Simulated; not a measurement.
# C2H10N2Si: molecular dynamics, part 2 of 2

The plan is to follow the molecule's vibrations and see whether its bonds hold. The start is relaxed first. Runs: 150 steps of 0.5 fs under a Nosé-Hoover thermostat at 1500 K; 150 steps of 0.25 fs under a Nosé-Hoover thermostat at 300 K. SMILES of the start: CN(C)[SiH2]N.

RKS PBE/cc-pVDZ.

**7. Run 2**

150 steps of 0.25 fs under a Nosé-Hoover thermostat at 300 K, starting from the last frame of an earlier run, with new velocities.

Input file input.yaml:

```yaml
crystal:
  periodic: [false, false, false]
  atoms:
    - { symbol: Si, position_ang: [0.226483, 0.181009, 0.168689] }
    - { symbol: "N", position_ang: [-0.514054, -0.340116, 1.649313] }
    - { symbol: H, position_ang: [-0.568873, -1.363365, 1.820287] }
    - { symbol: H, position_ang: [-0.686145, 0.103552, 2.547215] }
    - { symbol: H, position_ang: [1.584791, 0.780435, 0.531649] }
    - { symbol: "N", position_ang: [-0.737853, 1.575084, -0.502081] }
    - { symbol: C, position_ang: [-2.159815, 1.490798, -0.473943] }
    - { symbol: H, position_ang: [-2.492571, 0.416518, -0.525792] }
    - { symbol: H, position_ang: [-2.52814, 1.727233, 0.559185] }
    - { symbol: H, position_ang: [-2.777444, 2.162285, -1.141165] }
    - { symbol: C, position_ang: [-0.13394, 2.472214, -1.394522] }
    - { symbol: H, position_ang: [-0.336473, 2.07524, -2.495489] }
    - { symbol: H, position_ang: [-0.345671, 3.520977, -1.517865] }
    - { symbol: H, position_ang: [0.911083, 2.376323, -1.11856] }
    - { symbol: H, position_ang: [0.084391, -0.98718, -0.85506] }
basis:
  gaussian: { orbitals: cc-pVDZ }
hamiltonian:
  xc: pbe
md:
  timestep: 0.25
  n_steps: 150
  ensemble: nvt_nose_hoover
  temperature: 300.0
  initial_velocities: maxwell_boltzmann
  seed: 86234
```

Launch:

```bash
$ dft run input.yaml --threads 4 --pin off --max-ram 5120MiB --backend cpu --events-out ev --progress --plain --runs-dir out
```

Standard output, shortened:

```text
Warning: RAYON_NUM_THREADS=4 ignored (pool sized by the plan → 4); use --threads N
[...]
Functional definition: PBE
[...]
1574 factors; their error is unknown
[...]
mean field -13083.42964279 eV, -480.8071711054 hartree, gradient 1.6e-5 eV, S^2 0.000000; 0 other end points of the search recorded, 0 dependent functions left out
[...]
reference -13083.42968221 eV, -480.8071725542 hartree; 25, 25 occupied and 99, 99 virtual orbitals, 1574 factors
md step     0: t =     0.00 fs  T =   300.0 K  F+E_penalty+E_count = -13083.42964279 eV  E_kin = 0.504114 eV  conserved = -13082.92552879 eV  (30 SCF iters)
[...]
md step    18: t =     4.50 fs  T =   454.6 K  F+E_penalty+E_count = -13083.68980385 eV  E_kin = 0.763876 eV  conserved = -13082.92566527 eV  (32 SCF iters)
[...]
md step    36: t =     9.00 fs  T =   577.4 K  F+E_penalty+E_count = -13083.89872704 eV  E_kin = 0.970215 eV  conserved = -13082.92591536 eV  (32 SCF iters)
[...]
md step    54: t =    13.50 fs  T =   470.2 K  F+E_penalty+E_count = -13083.72343413 eV  E_kin = 0.790055 eV  conserved = -13082.92583494 eV  (31 SCF iters)
[...]
md step    72: t =    18.00 fs  T =   354.4 K  F+E_penalty+E_count = -13083.53423300 eV  E_kin = 0.595529 eV  conserved = -13082.92576198 eV  (32 SCF iters)
md step    73: t =    18.25 fs  T =   350.7 K  F+E_penalty+E_count = -13083.52833895 eV  E_kin = 0.589339 eV  conserved = -13082.92577500 eV  (32 SCF iters)
md step    74: t =    18.50 fs  T =   346.4 K  F+E_penalty+E_count = -13083.52137538 eV  E_kin = 0.582094 eV  conserved = -13082.92577536 eV  (32 SCF iters)
```

**8. More of the same log: dynamics from the last frame of an earlier run**

Output, continued, shortened:

```text
md step    75: t =    18.75 fs  T =   341.5 K  F+E_penalty+E_count = -13083.51335165 eV  E_kin = 0.573803 eV  conserved = -13082.92576328 eV  (32 SCF iters)
[...]
md step    94: t =    23.50 fs  T =   411.3 K  F+E_penalty+E_count = -13083.63604536 eV  E_kin = 0.691206 eV  conserved = -13082.92572976 eV  (32 SCF iters)
[...]
md step   113: t =    28.25 fs  T =   527.0 K  F+E_penalty+E_count = -13083.83977522 eV  E_kin = 0.885524 eV  conserved = -13082.92580821 eV  (32 SCF iters)
[...]
md step   132: t =    33.00 fs  T =   337.7 K  F+E_penalty+E_count = -13083.53212038 eV  E_kin = 0.567529 eV  conserved = -13082.92551048 eV  (32 SCF iters)
[...]
md step   149: t =    37.25 fs  T =   394.6 K  F+E_penalty+E_count = -13083.63638137 eV  E_kin = 0.663092 eV  conserved = -13082.92583448 eV  (31 SCF iters)
[...]
Atom 5 at    -0.789215     1.474669    -0.603752 Å, force     1.001800    -2.986329     0.917075 eV/Å
Atom 6 at    -2.203917     1.519517    -0.465501 Å, force    -1.077300    -0.382381     1.650230 eV/Å
Atom 7 at    -2.731753     0.641555    -0.907520 Å, force    -0.015334    -0.164188     0.235734 eV/Å
Atom 8 at    -2.398583     1.564303     0.675176 Å, force    -0.600653    -0.110910    -1.290605 eV/Å
Atom 9 at    -2.698958     2.385808    -0.962299 Å, force     0.481859     0.168594     0.155290 eV/Å
Atom 10 at    -0.158416     2.471185    -1.307869 Å, force     2.949664     2.283398     0.056259 eV/Å
Atom 11 at    -0.122685     2.480430    -2.420834 Å, force    -0.678837    -0.007990    -0.305721 eV/Å
Atom 12 at    -0.424991     3.500538    -0.889815 Å, force     0.101367    -0.365159    -0.675565 eV/Å
Atom 13 at     0.952091     2.341335    -1.060898 Å, force    -0.574216     0.523379    -0.287491 eV/Å
Atom 14 at     0.214147    -1.141437    -0.628924 Å, force     0.287246    -0.424295    -0.148731 eV/Å
Dipole moment:     0.120936    -0.067020     0.222729 e Å
```

Wall time 3 min (4 threads of Intel Xeon Platinum 8488C (Sapphire Rapids), shared host); peak memory 0.21 GiB.

**9. Frames and traces**

One step in 8; energies are changes from step 0:

```
time (fs)  T (K)  potential energy change (meV/atom)  conserved energy change (meV/atom)
      0.0    300                                 0.0                                0.00
      2.0    377                                -8.6                               -0.02
      4.0    441                               -15.9                               -0.01
      6.0    509                               -23.4                               -0.01
      8.0    584                               -32.0                               -0.03
     10.0    542                               -27.4                               -0.01
     12.0    484                               -21.0                               -0.01
     14.0    459                               -18.4                               -0.02
     16.0    387                               -10.5                                0.00
     18.0    354                                -7.0                               -0.02
     20.0    315                                -2.7                                0.00
     22.0    335                                -5.1                                0.00
     24.0    438                               -16.8                               -0.02
     26.0    510                               -25.1                               -0.02
     28.0    528                               -27.4                               -0.02
     30.0    487                               -23.2                               -0.02
     32.0    376                               -11.0                                0.00
     34.0    331                                -6.1                                0.00
     36.0    377                               -11.7                               -0.02
     37.5    395                               -13.8                               -0.02
```

time (fs), T (K) and a bar:
```
      0.0        300 
      1.8        366 #######
      3.2        421 #############
      5.0        469 ##################
      6.5        532 ########################
      8.2        586 ##############################
      9.8        552 ##########################
     11.5        491 ####################
     13.0        477 ###################
     14.8        433 ##############
     16.2        380 ########
     18.0        354 ######
     19.5        325 ###
     21.2        314 #
     22.8        370 #######
     24.5        462 #################
     26.0        510 ######################
     27.8        528 ########################
     29.2        513 ######################
     31.0        434 ##############
     32.5        353 ######
     34.2        333 ###
     35.8        371 #######
     37.5        395 ##########
```

**10. Snapshots as a file**

Extended XYZ, with forces in eV/Å:

```xyz
15
time_fs=5.2 T=478 dE=-0.2995
Si    0.218    0.179    0.171    0.385    2.421   -0.562
N    -0.519   -0.328    1.627   -0.660    0.087    0.839
H    -0.504   -1.306    1.858   -0.062   -0.864    0.146
H    -0.628    0.220    2.490    0.203    0.081   -0.406
H     1.618    0.848    0.393   -0.555   -0.466   -0.363
N    -0.756    1.565   -0.509    1.132   -1.777    0.924
C    -2.180    1.484   -0.462   -0.069   -0.157    1.962
H    -2.490    0.428   -0.555   -0.652   -0.073   -0.638
H    -2.439    1.714    0.619   -0.629    0.190   -0.638
H    -2.634    2.217   -1.140   -0.423   -0.121   -0.254
C    -0.132    2.433   -1.396    2.421    3.040    0.564
H    -0.110    2.233   -2.460   -0.536   -0.459   -1.268
H    -0.388    3.586   -1.286   -0.012   -1.562   -0.023
H     0.983    2.415   -1.131   -0.691    0.166   -0.254
H     0.213   -0.977   -0.770    0.150   -0.506   -0.029
15
time_fs=10.8 T=512 dE=-0.3608
Si    0.211    0.198    0.167    0.007   -0.157   -1.275
N    -0.536   -0.325    1.619   -0.274   -0.805    0.552
H    -0.449   -1.325    1.910   -0.014    1.082    0.017
H    -0.518    0.374    2.366   -0.080   -0.386    0.423
H     1.551    0.817    0.156    0.729    0.247    0.266
N    -0.754    1.522   -0.498    1.081   -1.518   -0.183
C    -2.206    1.471   -0.417    0.203    0.170   -1.593
H    -2.631    0.467   -0.733    0.127    0.596    0.412
H    -2.521    1.762    0.592   -0.542   -0.042    0.311
H    -2.559    2.217   -1.179   -0.349   -0.211    0.478
C    -0.084    2.443   -1.402   -0.060   -0.262   -0.643
H    -0.009    2.323   -2.566   -1.075   -0.116    1.251
H    -0.466    3.385   -1.050   -0.334    1.605   -0.716
H     0.981    2.495   -1.192    0.805   -0.204    0.643
H     0.387   -1.073   -0.663   -0.222    0.002    0.056
15
time_fs=16.0 T=387 dE=-0.1570
Si    0.207    0.216    0.152    1.958   -2.627   -0.460
N    -0.559   -0.324    1.621   -0.138    1.642   -0.013
H    -0.387   -1.237    1.999    0.363   -0.802    0.333
H    -0.435    0.417    2.324   -0.288   -0.358    0.403
H     1.612    0.820   -0.008   -0.147   -0.016    0.536
N    -0.734    1.454   -0.491   -1.018    1.111   -1.327
C    -2.226    1.464   -0.397    0.155    1.303   -0.606
H    -2.757    0.600   -0.826    0.259   -0.850    0.438
H    -2.707    1.785    0.592    0.827   -0.533   -0.648
H    -2.587    2.204   -1.137    0.067    0.572    0.054
C    -0.035    2.464   -1.407   -1.317    0.841    3.282
H    -0.165    2.355   -2.475   -0.234   -0.407   -0.881
H    -0.562    3.413   -1.032    0.896   -0.321   -0.961
H     1.064    2.527   -1.130   -0.886   -0.167   -0.248
H     0.496   -1.170   -0.555   -0.500    0.612    0.097
15
time_fs=21.5 T=319 dE=-0.0483
Si    0.221    0.210    0.133    2.145   -1.962    1.237
N    -0.583   -0.306    1.629    0.665   -0.076    1.300
H    -0.264   -1.191    2.100   -0.155    0.455   -0.886
H    -0.424    0.382    2.388   -0.385    0.146   -0.161
H     1.653    0.825   -0.036   -0.508   -0.150    0.487
N    -0.733    1.407   -0.509   -1.893    3.173   -1.180
C    -2.241    1.479   -0.402    0.508    0.133   -2.109
H    -2.794    0.582   -0.800    0.624    0.073    0.112
H    -2.739    1.702    0.538    0.481    0.083    1.198
H    -2.601    2.308   -1.066    0.276   -0.180    0.035
C    -0.020    2.494   -1.361   -3.475   -1.819   -0.652
H    -0.364    2.300   -2.447    1.298   -0.003    0.786
H    -0.489    3.465   -1.209   -0.155    0.719    0.741
H     1.028    2.514   -1.106    0.826   -0.137   -0.286
H     0.482   -1.144   -0.436   -0.251   -0.456   -0.621
15
time_fs=26.8 T=521 dE=-0.3973
Si    0.253    0.186    0.125   -1.041   -0.721    1.236
N    -0.595   -0.284    1.654    0.678    0.258   -0.277
H    -0.149   -1.123    2.034   -0.015   -0.522    0.030
H    -0.507    0.387    2.430   -0.121    0.325   -0.101
H     1.593    0.803    0.063    0.648    0.226    0.163
N    -0.763    1.416   -0.547    0.038    1.606    0.141
C    -2.245    1.500   -0.439    0.822    0.019    1.619
H    -2.700    0.545   -0.752   -0.298    0.060   -0.462
H    -2.610    1.624    0.663    0.566    0.041   -1.262
H    -2.565    2.391   -1.008   -0.344   -0.244   -0.172
C    -0.069    2.495   -1.316   -0.091   -0.075    0.025
H    -0.283    2.235   -2.345    0.279    0.203   -1.308
H    -0.400    3.590   -1.237   -0.042   -1.038    0.712
H     1.060    2.466   -1.169   -0.979   -0.078    0.014
H     0.396   -1.198   -0.463   -0.101   -0.060   -0.358
15
time_fs=32.2 T=364 dE=-0.1451
Si    0.277    0.154    0.129   -2.051    0.712    0.386
N    -0.593   -0.259    1.677    0.860   -0.304   -1.073
H    -0.077   -1.115    1.960   -0.465    0.223    0.688
H    -0.622    0.453    2.431    0.360   -0.380   -0.254
H     1.652    0.816    0.212   -0.173   -0.259   -0.166
N    -0.793    1.456   -0.584    1.993   -1.104    0.874
C    -2.229    1.518   -0.455    0.617   -0.782   -0.638
H    -2.662    0.549   -0.809   -0.429    0.454   -0.161
H    -2.374    1.565    0.604   -1.181    0.277    1.305
H    -2.610    2.416   -0.987   -0.204   -0.315    0.082
C    -0.129    2.485   -1.283    1.008   -0.699   -3.142
H    -0.108    2.258   -2.432   -0.782    0.932    0.747
H    -0.353    3.538   -1.079   -0.584    0.397    0.165
H     0.953    2.393   -1.205    0.876    0.009    0.852
H     0.283   -1.258   -0.579    0.155    0.840    0.334
15
time_fs=37.5 T=395 dE=-0.2076
Si    0.281    0.130    0.137   -1.895    2.295    0.636
N    -0.575   -0.242    1.678    0.654   -1.018   -1.166
H    -0.109   -1.086    2.055   -0.377    0.178    0.349
H    -0.650    0.468    2.401    0.246    0.357    0.264
H     1.685    0.774    0.311   -0.505   -0.346   -0.390
N    -0.789    1.475   -0.604    1.002   -2.986    0.917
C    -2.204    1.520   -0.466   -1.077   -0.382    1.650
H    -2.732    0.642   -0.907   -0.015   -0.164    0.236
H    -2.399    1.564    0.675   -0.601   -0.111   -1.291
H    -2.699    2.386   -0.962    0.482    0.169    0.155
C    -0.158    2.471   -1.308    2.950    2.283    0.056
H    -0.123    2.480   -2.421   -0.679   -0.008   -0.306
H    -0.425    3.501   -0.890    0.101   -0.365   -0.676
H     0.952    2.341   -1.061   -0.574    0.523   -0.287
H     0.214   -1.141   -0.629    0.287   -0.424   -0.149
```

Reading of run 2. The conserved energy strays from its start by at most 0.03 meV/atom, under 0.1 % of the mean kinetic energy, so a step of 0.25 fs is short enough over this time. No bond forms or breaks.

**11. Results**

This closing draws on all 2 parts.

| quantity | value |
| --- | --- |
| relaxation of the start | 11 moves, 0.575 eV lower |
| run 1: length | 150 steps of 0.5 fs |
| run 1: temperature, first and last step | 1500 and 898 K |
| run 1: temperature, second half | mean 813 K, from 541 to 997 K |
| run 1: potential energy, second half | +79 meV/atom from this run's first step |
| run 1: largest change of the conserved energy | 0.33 meV/atom |
| run 1: bonds formed or broken | 0 |
| run 2: length | 150 steps of 0.25 fs |
| run 2: temperature, first and last step | 300 and 395 K |
| run 2: temperature, second half | mean 409 K, from 309 to 528 K |
| run 2: potential energy, second half | -14 meV/atom from this run's first step |
| run 2: largest change of the conserved energy | 0.03 meV/atom |
| run 2: bonds formed or broken | 0 |

**Reading.** Mean temperatures of the second halves: 813 K, 409 K. No bond formed or broke in any run. 38 fs on 15 atoms is far too short and small for converged averages. The nuclei move classically, without zero-point motion, which matters most for hydrogen.
